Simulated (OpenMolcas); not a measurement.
# A workflow on AlBH2OF2 (SMILES O[B](F)[AlH][F])

Aim: a series of 11 runs (HF/ANO-XS-MB, CASSCF(6,5)/ANO-XS-VDZ, CASPT2(6,5)/ANO-XS-VDZ, PC-NEVPT2(6,5)/ANO-XS-VDZ, CASPT2[IPEA 0](6,5)/ANO-XS-VDZ, MC-PDFT[ftLSDA](6,5)/ANO-XS-VDZ, MC-PDFT[tOreLYP](6,5)/ANO-XS-VDZ) of AlBH2OF2. 

The calculation is run with OpenMolcas 26.06.

1 further run of the same task is left out (set aside as unsound or not needed).

## 1. The structure to begin with

AlBH2OF2: 7 atoms, total charge 0, spin state singlet. As SMILES, `O[B](F)[AlH][F]`. The coordinates come from a PBE0-D4/def2-TZVP relaxation. This is one conformer, not always the lowest.

Bond lengths: O1–B2 1.351 Å, B2–F3 1.331 Å, B2–Al4 2.153 Å, Al4–F5 1.661 Å, O1–H6 0.961 Å, Al4–H7 1.580 Å. Angles: O1–B2–F3 115.5°, O1–B2–Al4 122.4°, F3–B2–Al4 122.1°, B2–Al4–F5 111.0°, B2–O1–H6 113.4°, B2–Al4–H7 132.2°, F5–Al4–H7 116.8°.

## 2. A single-point energy at HF/ANO-XS-MB (DKH2) (run 1)

geom.xyz

```xyz
7

O      0.462300    -0.166500     1.769000
B      0.511800    -0.675600     0.519100
F      1.170800    -1.824800     0.394500
Al    -0.411500     0.301600    -1.162100
F     -1.152700     1.713100    -0.697800
H     -0.019900     0.662300     1.825000
H     -0.499600    -0.078200    -2.693300
```

step1.inp

```
&GATEWAY
  Coord=geom.xyz
  Basis=ANO-XS-MB
  Group=NoSym

&SEWARD
  Relativistic=R02E00

&SCF
  PrOrbitals=1 2
```

Command:

```bash
export MOLCAS_MEM=1860
pymolcas step1.inp > step1.log
```

The program printed:

```text
--- Start Module: gateway ---
[...]
--- Stop Module: gateway /rc=_RC_ALL_IS_WELL_ ---
--- Start Module: seward ---
[...]
      Basis functions           31
--- Stop Module: seward /rc=_RC_ALL_IS_WELL_ ---
--- Start Module: scf ---
[...]
       Convergence after   9 Iterations
[...]
::    Total SCF energy                               -542.0198015878
[...]
      Total spin, S                                     0.0000000000
[...]
      Total electronic charge=   46.000000
      Total            charge=   -0.000000
[...]
      Dipole Moment (debye):
      Origin of the operator (angstrom)=    0.0186   -0.0372   -0.0424
                   X= -8.8246E-01               Y=  1.0388E+00               Z= -1.2647E+00           Total=  1.8594E+00
      Quadrupole Moment (debye*angstrom):
[...]
--- Stop Module: scf /rc=_RC_ALL_IS_WELL_ ---
[...]
```

Run time: 1.9 s. Hardware: 1 thread of Intel Xeon Platinum 8375C at 2.90GHz (Ice Lake), shared host; peak memory 0.37 GiB.

## 3. The excited states at CASSCF(6,5)/ANO-XS-VDZ (DKH2, 6 states averaged) (run 2)

geom.xyz is that of step 2.

step2.inp

```
* AlBF2H2O CASSCF

&GATEWAY
  Coord
  geom.xyz
  Basis
  ANO-XS-MB
  Group
  NoSym

&SEWARD
  Relativistic
  R02E00

&RASSCF
  FileOrb
  $CurrDir/step1.ScfOrb
  Alter
  2
  1 16 22
  1 20 23
  Spin
  1
  Nactel
  6 0 0
  Inactive
  20
  Ras2
  5
  CIRoot
  6 6 1
  OrbListing
  Nothing
>>> COPY $Project.RunFile RUNFIL1
>>> COPY $Project.RasOrb INPORB

&GATEWAY
  Coord
  geom.xyz
  Basis
  ANO-XS-VDZ
  Group
  NoSym

&SEWARD
  Relativistic
  R02E00
>>> COPY $Project.RunFile RUNFIL2

&EXPBAS

&RASSCF
  FileOrb
  $Project.ExpOrb
  Spin
  1
  Nactel
  6 0 0
  Inactive
  20
  Ras2
  5
  CIRoot
  6 6 1
  OrbListing
  NoCore
```

Command:

```bash
export MOLCAS_MEM=1860
pymolcas step2.inp > step2.log
```

The program printed:

```text
--- Start Module: gateway ---
[...]
--- Stop Module: gateway /rc=_RC_ALL_IS_WELL_ ---
[...]
      Basis functions           31
[...]
      Number of active orbitals                  5
[...]
      Spin quantum number                      0.0
[...]
      Active orbitals                            5
[...]
      Number of CSFs                            50
[...]
      Number of root(s) required                 6
[...]
      Convergence after 83 iterations
[...]
      printout of CI-coefficients larger than  0.05 for root  1
      energy=    -542.023162
      conf/sym  11111     Coeff  Weight
             1  22200  -0.98812 0.97638
            15  u22d0   0.10990 0.01208
            17  u220d  -0.06167 0.00380
[...]
      Natural orbitals and occupation numbers for root  1
      sym 1:   1.989358   1.994254   1.999030   0.015684   0.001674
      Natural orbitals and occupation numbers for root  2
      sym 1:   1.993413   1.018936   1.980839   0.983071   0.023742
      Natural orbitals and occupation numbers for root  3
      sym 1:   1.992050   1.600548   1.396139   0.610921   0.400343
[...]
::    RASSCF root number  1 Total energy:   -542.02316186
::    RASSCF root number  2 Total energy:   -541.81718153
[...]
      Basis functions           53
[...]
      Convergence after 21 iterations
[...]
      Natural orbitals and occupation numbers for root  3
      sym 1:   1.993893   1.645459   1.350638   0.653075   0.356935
      Natural orbitals and occupation numbers for root  4
      sym 1:   0.681050   1.984140   1.999312   1.332889   0.002610
      Natural orbitals and occupation numbers for root  5
      sym 1:   1.995727   1.216461   1.783261   0.220269   0.784282
      Natural orbitals and occupation numbers for root  6
      sym 1:   1.992646   0.157831   1.856794   1.880492   0.112236
      ************************************************************************************************************************
      *                                                    Final results                                                     *
[...]
::    RASSCF root number  3 Total energy:   -541.90307153
::    RASSCF root number  4 Total energy:   -541.87357331
::    RASSCF root number  5 Total energy:   -541.86570958
::    RASSCF root number  6 Total energy:   -541.80973587
[...]
      Total electronic charge=   46.000000
      Total            charge=   -0.000000
[...]
      Dipole Moment (debye):
      Origin of the operator (angstrom)=    0.0186   -0.0372   -0.0424
                   X= -2.6917E-01               Y= -2.7542E-01               Z= -2.0837E+00           Total=  2.1190E+00
      Quadrupole Moment (debye*angstrom):
[...]
```

It took 15 s on 1 thread of Intel Xeon Platinum 8375C at 2.90GHz (Ice Lake), shared host; peak memory 0.39 GiB.

The roots found:

| excited state | energy (eV) |
| --- | --- |
| 1 | 5.525 |
| 2 | 8.547 |
| 3 | 9.350 |
| 4 | 9.564 |
| 5 | 11.087 |

Runs 3 to 8 aren't shown in full; the table further down has their settings and results.

## 4. The vertical excitations at MC-PDFT[ftLSDA](6,5)/ANO-XS-VDZ (DKH2, hybrid share 0.25, 6 states averaged) (run 9)

geom.xyz is that of step 3.

step9.inp

```
&gateway
 coord
 geom.xyz
 basis
 ANO-XS-VDZ
 group
 NoSym

&seward
 relativistic
 R02E00

&rasscf
 fileorb
 $CurrDir/step2.RasOrb
 spin
 1
 nactel
 6 0 0
 inactive
 20
 ras2
 5
 ciroot
 6 6 1
 orblisting
 NoCore
 cmsi

&mcpdft
 ksdft
 FT:LSDA
 mspdft
 lambda
 0.25
```

Command:

```bash
export MOLCAS_MEM=1860
pymolcas step9.inp > step9.log
```

The program printed:

```text
--- Start Module: gateway ---
[...]
--- Stop Module: gateway /rc=_RC_ALL_IS_WELL_ ---
[...]
      Basis functions           53
[...]
--- Start Module: rasscf ---
[...]
      Number of active orbitals                  5
[...]
      Spin quantum number                      0.0
[...]
      Active orbitals                            5
[...]
      Number of CSFs                            50
[...]
      Number of root(s) required                 6
[...]
      Convergence after  4 iterations
[...]
      printout of CI-coefficients larger than  0.05 for root  1
      energy=    -542.049663
      conf/sym  11111     Coeff  Weight
             1  22200  -0.68761 0.47281
             2  22ud0   0.14559 0.02120
             4  22u0d  -0.09896 0.00979
             7  2u2d0  -0.40106 0.16085
             9  2u20d   0.55236 0.30510
            15  u22d0  -0.15409 0.02374
[...]
      Natural orbitals and occupation numbers for root  1
      sym 1:   1.980760   1.829840   1.996652   0.023111   0.169637
      Natural orbitals and occupation numbers for root  2
      sym 1:   1.993142   1.011561   1.988328   0.988635   0.018335
      Natural orbitals and occupation numbers for root  3
      sym 1:   1.991794   1.996755   1.001167   1.000495   0.009790
      Natural orbitals and occupation numbers for root  4
      sym 1:   1.096556   1.998626   1.999276   0.904239   0.001304
      Natural orbitals and occupation numbers for root  5
      sym 1:   1.980754   1.828436   1.996652   0.023134   0.171024
      Natural orbitals and occupation numbers for root  6
      sym 1:   1.998249   0.147007   1.860603   1.882484   0.111656
      ************************************************************************************************************************
      *                                                    Final results                                                     *
[...]
::    RASSCF root number  1 Total energy:   -542.04966313
::    RASSCF root number  2 Total energy:   -541.93867462
[...]
      Total electronic charge=   46.000000
      Total            charge=   -0.000000
[...]
      Dipole Moment (debye):
      Origin of the operator (angstrom)=    0.0186   -0.0372   -0.0424
                   X= -2.8998E-01               Y= -2.5180E-01               Z= -2.1176E+00           Total=  2.1521E+00
      Quadrupole Moment (debye*angstrom):
[...]
--- Stop Module: rasscf /rc=_RC_ALL_IS_WELL_ ---
[...]
::    MSPDFT root number  3 Total energy:   -541.75038416
::    MSPDFT root number  4 Total energy:   -541.71621508
::    MSPDFT root number  5 Total energy:   -541.69301048
::    MSPDFT root number  6 Total energy:   -541.68123568
[...]
```

Run time: 6 s. Hardware: 1 thread of Intel Xeon Platinum 8375C at 2.90GHz (Ice Lake), shared host; peak memory 0.39 GiB.

The roots found:

| excited state | energy (eV) |
| --- | --- |
| 1 | 5.297 |
| 2 | 8.417 |
| 3 | 9.346 |
| 4 | 9.978 |
| 5 | 10.298 |

Run 10 isn't shown in full; the table further down has it.

## 5. Energy and gradient at CASPT2[IPEA 0](6,5)/ANO-XS-VDZ (DKH2, RICD fitting, ipea shift 0 Eh, pt2 variant XMS, root 6, 6 states averaged) (run 11)

geom.xyz is that of step 4.

step11.inp

```
&GATEWAY
 Coord=geom.xyz
 Basis=ANO-XS-VDZ
 Group=NoSym
 RICD

&SEWARD
 Relativistic=R02E00

&RASSCF
 FileOrb=$CurrDir/step2.RasOrb
 Spin=1
 Nactel=6 0 0
 Inactive=20
 Ras2=5
 CIRoot=6 6 1
 RlxRoot=6
 OrbListing=Nothing

&CASPT2
 XMultistate=all
 IPEA=0
 Imaginary=0.2
 Grdt
 RlxRoot=6

&ALASKA
```

Command:

```bash
export MOLCAS_MEM=1860
pymolcas step11.inp > step11.log
```

The program printed:

```text
--- Start Module: gateway ---
[...]
--- Stop Module: gateway /rc=_RC_ALL_IS_WELL_ ---
[...]
      Basis functions           53
[...]
      Number of active orbitals                  5
[...]
      Spin quantum number                      0.0
[...]
      Active orbitals                            5
[...]
      Number of CSFs                            50
[...]
      Number of root(s) required                 6
[...]
      Convergence after  7 iterations
[...]
      printout of CI-coefficients larger than  0.05 for root  1
      energy=    -542.216060
      conf/sym  11111     Coeff  Weight
             1  22200  -0.99057 0.98123
            15  u22d0   0.09081 0.00825
            17  u220d  -0.05222 0.00273
[...]
      Natural orbitals and occupation numbers for root  1
      sym 1:   1.990515   1.993714   1.998953   0.014753   0.002065
      Natural orbitals and occupation numbers for root  2
      sym 1:   1.993953   1.013296   1.986476   0.987701   0.018573
      Natural orbitals and occupation numbers for root  3
      sym 1:   1.993869   1.646908   1.349280   0.654444   0.355498
      Natural orbitals and occupation numbers for root  4
      sym 1:   0.680879   1.984577   1.999343   1.332668   0.002533
      Natural orbitals and occupation numbers for root  5
      sym 1:   1.995739   1.214524   1.785214   0.218307   0.786215
      Natural orbitals and occupation numbers for root  6
      sym 1:   1.992792   0.156041   1.858158   1.881621   0.111388
      ************************************************************************************************************************
      *                                                    Final results                                                     *
[...]
::    RASSCF root number  1 Total energy:   -542.21606025
::    RASSCF root number  2 Total energy:   -542.01276681
[...]
::    XMS-CASPT2 Root  3     Total energy:   -542.38264797
::    XMS-CASPT2 Root  4     Total energy:   -542.37686284
::    XMS-CASPT2 Root  5     Total energy:   -542.35909489
::    XMS-CASPT2 Root  6     Total energy:   -542.29044584
[...]
      Total electronic charge=   46.000000
      Total            charge=    0.000000
[...]
--- Start Module: mclr ---
[...]
      Dipole Moment (debye):
      Origin of the operator (angstrom)=    0.0186   -0.0372   -0.0424
                   X=  2.6451E-01               Y= -1.3010E-01               Z=  9.4890E-01           Total=  9.9363E-01
      Quadrupole Moment (debye*angstrom):
[...]
--- Stop Module: mclr /rc=_RC_ALL_IS_WELL_ ---
--- Start Module: alaska ---
[...]
--- Stop Module: alaska /rc=_RC_ALL_IS_WELL_ ---
[...]
```

Wall time 9.6 s (1 thread of Intel Xeon Platinum 8375C at 2.90GHz (Ice Lake), shared host); peak memory 0.09 GiB.

The roots found:

```csv
excited state,energy (eV)
1,4.603
2,7.450
3,7.607
4,8.091
5,9.959
```

## 6. The series

| run | level | swaps | task | energy (Eh) | dipole moment (D) of the reference | wall time |
| --- | --- | --- | --- | --- | --- | --- |
| 1 | HF/ANO-XS-MB (DKH2) | – | energy | -542.019802 | 1.86 | 1.9 s |
| 2 | CASSCF(6,5)/ANO-XS-VDZ (DKH2, 6 states averaged) | 2 | excited | -542.217172 | 1.52 | 15 s |
| 3 | CASPT2(6,5)/ANO-XS-VDZ (DKH2, ipea shift 0.25 Eh, pt2 variant XMS, 6 states averaged) | 0 | excited | -542.657066 | 1.52 | 7.2 s |
| 4 | CASSCF(6,5)/ANO-XS-VDZ (DKH2, 6 states averaged) | 0 | excited | -542.217172 | 1.52 | 5.4 s |
| 5 | CASSCF(6,5)/ANO-XS-VDZ (DKH2, 6 states averaged, root 2) | 0 | optimise | not converged | – | 4.1 min |
| 6 | PC-NEVPT2(6,5)/ANO-XS-VDZ (DKH2, pt2 variant QD-PC-NEVPT2, 6 states averaged) | 0 | excited | -542.652323 | 1.52 | 5.7 s |
| 7 | CASPT2[IPEA 0](6,5)/ANO-XS-VDZ (DKH2, ipea shift 0 Eh, pt2 variant SS, 6 states averaged, second multiplicity 3) | 0 | spin-orbit | -542.650995 | – | 11 s |
| 8 | CASPT2(6,5)/ANO-XS-VDZ (DKH2, ipea shift 0.25 Eh, pt2 variant XMS, real shift 0.3 Eh, 6 states averaged) | 0 | excited | -542.653298 | 1.52 | 5.7 s |
| 9 | MC-PDFT[ftLSDA](6,5)/ANO-XS-VDZ (DKH2, hybrid share 0.25, 6 states averaged) | 0 | excited | -542.059687 | – | 6 s |
| 10 | MC-PDFT[tOreLYP](6,5)/ANO-XS-VDZ (DKH2, hybrid share 0.25, 6 states averaged) | 0 | excited | -543.511235 | 1.52 | 6.9 s |
| 11 | CASPT2[IPEA 0](6,5)/ANO-XS-VDZ (DKH2, RICD fitting, ipea shift 0 Eh, pt2 variant XMS, root 6, 6 states averaged) | 0 | gradient | -542.290446 | – | 9.6 s |

## 7. Summary of results

| quantity | value |
| --- | --- |
| run 11, CASPT2[IPEA 0](6,5)/ANO-XS-VDZ: energy of root 6 | -542.29045 Eh |
| run 11, CASPT2[IPEA 0](6,5)/ANO-XS-VDZ: largest force on an atom | 4.314 eV/Å |
| run 11, CASPT2[IPEA 0](6,5)/ANO-XS-VDZ: lowest excitation energy within this active space | 4.60 eV |

In words: In run 1 the basis is minimal, so the values are rough. All runs together took 5.3 min, the longest 4.1 min. 1 of the 11 runs did not end normally.
